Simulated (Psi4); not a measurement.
# UTPSS/6-31G(d) (spherical functions) run of C2HF2Ge (SMILES C#[C][Ge]([F])[F])

What is the vertical doublet–quartet gap of C2HF2Ge at UTPSS/6-31G* (spherical functions)? The job is set up through a Python script.

The results are computed with Psi4 1.11.

### Step 1. The molecule

C2HF2Ge has 6 atoms, charge 0, and is taken as a doublet. As SMILES, `C#[C][Ge]([F])[F]`. The shape is that of a PBE0-D4/def2-TZVP optimisation.

Bond lengths: C1–C2 1.206 Å, C2–Ge3 1.892 Å, Ge3–F4 1.728 Å, Ge3–F5 1.728 Å, C1–H6 1.067 Å. Angles: C1–C2–Ge3 171.1°, C2–Ge3–F4 108.5°, C2–Ge3–F5 108.5°, F4–Ge3–F5 104.7°, C2–C1–H6 178.2°.

### Step 2. A single-point energy at UTPSS/6-31G(d) (spherical functions)

job.py reads:

```python
import psi4

psi4.set_memory('2200 MB')
psi4.set_num_threads(1)
psi4.core.set_output_file('run.log', False)

m = psi4.geometry("""
0 2
C     -0.35923694     0.97963402     3.19911736
C     -0.24831001     0.38588207     1.00212176
Ge    -0.54726469    -0.26399474    -2.50029664
F     -0.52269825    -3.49712717    -2.95761036
F      2.15976799     0.80143285    -3.98392062
H     -0.40288961     1.47341946     5.15328314
units bohr
symmetry c1
""")

psi4.set_options({
    'reference': 'uks',
    'puream': True,
    'e_convergence': 1e-09,
    'd_convergence': 1e-08,
    'scf_type': 'pk',
    'dft_radial_points': 99,
    'dft_spherical_points': 590,
    'maxiter': 100,
})

e_tot, wfn = psi4.energy("tpss/6-31G*", return_wfn=True)
psi4.oeprop(wfn, "MAYER_INDICES", "LOWDIN_CHARGES", "MULLIKEN_CHARGES")
print(f'total energy {e_tot:.8f} hartree = {e_tot * 27.211386:.5f} eV')
for k, v in sorted(psi4.core.scalar_variables().items()):
    print(f'{k:45s} {v:18.10f}')
```

Run with:

```sh
python job.py
```

run.log:

```text
[...]
  Running in c1 symmetry.
[...]
  Nuclear repulsion =  338.439494839305553
[...]
  Multiplicity = 2
[...]
  Nalpha       = 32
  Nbeta        = 31
[...]
    Number of basis functions: 90
[...]
   @UKS iter   1: -2351.67832409926814   -2.02202e+00   3.15323e-02 DIIS/ADIIS
[...]
   @UKS iter  16: -2353.16706035823927   -2.72848e-12   4.88516e-09 DIIS
[...]
   @S^2 Observed:                7.518469004E-01
[...]
    Orbital Energies [Eh]
    ---------------------
    Alpha Occupied:
       1A   -397.764734     2A    -49.372101     3A    -43.913663
       4A    -43.912819     5A    -43.912453     6A    -24.415314
       7A    -24.415287     8A    -10.031207     9A    -10.017035
      10A     -6.110599    11A     -4.298239    12A     -4.297668
      13A     -4.295516    14A     -1.176935    15A     -1.166337
      16A     -1.153734    17A     -1.152545    18A     -1.152171
      19A     -1.081612    20A     -1.056482    21A     -0.715204
      22A     -0.558195    23A     -0.503983    24A     -0.419033
      25A     -0.412578    26A     -0.376593    27A     -0.347797
      28A     -0.347775    29A     -0.339181    30A     -0.285591
      31A     -0.279979    32A     -0.226704
[...]
  @UKS Final Energy: -2353.16706035823927
   => Energetics <=
    Nuclear Repulsion Energy =            338.4394948393055529
    One-Electron Energy =               -3949.0178654982537410
    Two-Electron Energy =                1368.5884627654513679
    DFT Exchange-Correlation Energy =    -111.1771524647422922
    Empirical Dispersion Energy =           0.0000000000000000
    VV10 Nonlocal Energy =                  0.0000000000000000
    Total Energy =                      -2353.1670603582392687
  UHF NO Occupations:
  HONO-2 :   30  A 1.9998831
  HONO-1 :   31  A 1.9994469
[...]
 Multipole Moments:
 ------------------------------------------------------------------------------------
     Multipole            Electronic (a.u.)      Nuclear  (a.u.)        Total (a.u.)
 ------------------------------------------------------------------------------------
 L = 1.  Multiply by 2.5417464519 to convert [e a0] to [Debye]
 Dipole X            :         -1.5534393            1.0174442           -0.5359951
 Dipole Y            :         -0.7538998            1.2773611            0.5234613
 Dipole Z            :         -7.2152717            8.0078096            0.7925379
 Magnitude           :                                                    1.0906048
[...]
  Mulliken Charges: (a.u.)
   Center  Symbol    Alpha    Beta     Spin     Total
       1     C     3.08422  3.01604  0.06818 -0.10026
       2     C     3.04348  2.95760  0.08588 -0.00108
       3    GE    16.06775 15.38050  0.68726  0.55175
       4     F     4.70992  4.63030  0.07962 -0.34021
       5     F     4.70992  4.63030  0.07963 -0.34022
       6     H     0.38470  0.38527 -0.00057  0.23003
   Total alpha = 32.00000, Total beta = 31.00000, Total charge =  0.00000
  Lowdin Charges: (a.u.)
   Center  Symbol    Alpha    Beta     Spin     Total
[...]
```

Standard output:

```text
total energy -2353.16706036 hartree = -64032.93720 eV
CURRENT ENERGY                                  -2353.1670603582
CURRENT REFERENCE ENERGY                        -2353.1670603582
DD SOLVATION ENERGY                                 0.0000000000
DFT FUNCTIONAL TOTAL ENERGY                     -2353.1670603582
DFT TOTAL ENERGY                                -2353.1670603582
DFT VV10 ENERGY                                     0.0000000000
DFT XC ENERGY                                    -111.1771524647
GRID ELECTRONS ALPHA                               31.9999972017
GRID ELECTRONS BETA                                30.9999971750
GRID ELECTRONS TOTAL                               62.9999943768
NUCLEAR REPULSION ENERGY                          338.4394948393
ONE-ELECTRON ENERGY                             -3949.0178654983
PCM POLARIZATION ENERGY                             0.0000000000
PE ENERGY                                           0.0000000000
SCF ITERATION ENERGY                            -2353.1670603582
SCF ITERATIONS                                     16.0000000000
SCF TOTAL ENERGY                                -2353.1670603582
TWO-ELECTRON ENERGY                              1368.5884627655
XC GRID RADIAL POINTS                              99.0000000000
XC GRID SPHERICAL POINTS                          590.0000000000
XC GRID TOTAL POINTS                           335868.0000000000
```

Wall time 89 s (1 thread of Intel Xeon Platinum 8259CL at 2.50GHz (Skylake/Cascade Lake), shared host); peak memory 1.1 GiB.

### Step 3. The quartet at the same level

c2hf2ge.xyz reads:

```xyz
6
C2HF2Ge
C     -0.190100     0.518400     1.692900
C     -0.131400     0.204200     0.530300
Ge    -0.289600    -0.139700    -1.323100
F     -0.276600    -1.850600    -1.565100
F      1.142900     0.424100    -2.108200
H     -0.213200     0.779700     2.727000
```

run.py reads:

```python
import psi4

psi4.set_memory('2200 MB')
psi4.set_num_threads(1)
psi4.set_output_file('run.log', False)

with open('c2hf2ge.xyz') as f:
    atoms = ''.join(f.readlines()[2:])
m = psi4.geometry('0 4\n' + atoms + 'symmetry c1\nno_reorient\nno_com')

psi4.set_options({
    'basis': '6-31G*',
    'reference': 'uks',
    'puream': True,
    'e_convergence': 1e-09,
    'd_convergence': 1e-08,
    'scf_type': 'pk',
    'dft_radial_points': 99,
    'dft_spherical_points': 590,
    'maxiter': 100,
})

result, w = psi4.energy("tpss", molecule=m, return_wfn=True)
print('E =', round(result, 9))
```

Run with:

```sh
python run.py
```

run.log:

```text
[...]
  Running in c1 symmetry.
[...]
  Nuclear repulsion =  338.439495053189944
[...]
  Multiplicity = 4
[...]
  Nalpha       = 33
  Nbeta        = 30
[...]
    Number of basis functions: 90
[...]
   @UKS iter   1: -2351.06348372162029   -1.40718e+00   3.26830e-02 DIIS/ADIIS
[...]
   @UKS iter  21: -2352.98136654540303   -4.91127e-11   6.57767e-09 DIIS
[...]
   @S^2 Observed:                3.757881986E+00
[...]
    Orbital Energies [Eh]
    ---------------------
    Alpha Occupied:
       1A   -397.747883     2A    -49.355263     3A    -43.897146
       4A    -43.895688     5A    -43.895554     6A    -24.403854
       7A    -24.403829     8A    -10.058403     9A    -10.053976
      10A     -6.094494    11A     -4.282929    12A     -4.280242
      13A     -4.279980    14A     -1.161532    15A     -1.151193
      16A     -1.138763    17A     -1.136460    18A     -1.136239
      19A     -1.070510    20A     -1.045013    21A     -0.776807
      22A     -0.567101    23A     -0.513405    24A     -0.421258
      25A     -0.405190    26A     -0.368021    27A     -0.362413
      28A     -0.341583    29A     -0.336059    30A     -0.328098
      31A     -0.319309    32A     -0.224811    33A     -0.104004
[...]
  @UKS Final Energy: -2352.98136654540303
   => Energetics <=
    Nuclear Repulsion Energy =            338.4394950531899440
    One-Electron Energy =               -3949.1374871108091611
    Two-Electron Energy =                1368.9439324789818784
    DFT Exchange-Correlation Energy =    -111.2273069667656529
    Empirical Dispersion Energy =           0.0000000000000000
    VV10 Nonlocal Energy =                  0.0000000000000000
    Total Energy =                      -2352.9813665454030343
  UHF NO Occupations:
  HONO-2 :   31  A 1.0000000
  HONO-1 :   32  A 1.0000000
[...]
 Multipole Moments:
 ------------------------------------------------------------------------------------
     Multipole            Electronic (a.u.)      Nuclear  (a.u.)        Total (a.u.)
 ------------------------------------------------------------------------------------
 L = 1.  Multiply by 2.5417464519 to convert [e a0] to [Debye]
 Dipole X            :          6.3278698           -6.8270136           -0.4991438
 Dipole Y            :         23.6259520          -23.0425645            0.5833876
 Dipole Z            :        113.2622398         -112.1225533            1.1396865
 Magnitude           :                                                    1.3741801
[...]
```

Standard output:

```text
E = -2352.981366545
```

Wall time 2.2 min (1 thread of Intel Xeon Platinum 8259CL at 2.50GHz (Skylake/Cascade Lake), shared host); peak memory 1.1 GiB.

### Step 4. Outcome

At UTPSS/6-31G* (spherical functions):

```
                                        quantity           value
                           doublet: total energy  -2353.16706 Eh
                          doublet: dipole moment          2.77 D
     doublet: HOMO energy (highest over α and β)        -6.17 eV
      doublet: LUMO energy (lowest over α and β)        -4.61 eV
                                   doublet: ⟨S²⟩           0.752
                           quartet: total energy  -2352.98137 Eh
                          quartet: dipole moment          3.49 D
     quartet: HOMO energy (highest over α and β)        -2.83 eV
                                   quartet: ⟨S²⟩           3.758
vertical energy of the quartet above the doublet        5.053 eV
```

At this shape the quartet lies 5.05 eV (488 kJ/mol) above the doublet. Mulliken charges (doublet) run from -0.34 on F5 to +0.55 on Ge3. With no_com the log's rotational constants are taken about the origin, not the centre of mass, so they aren't the molecule's.
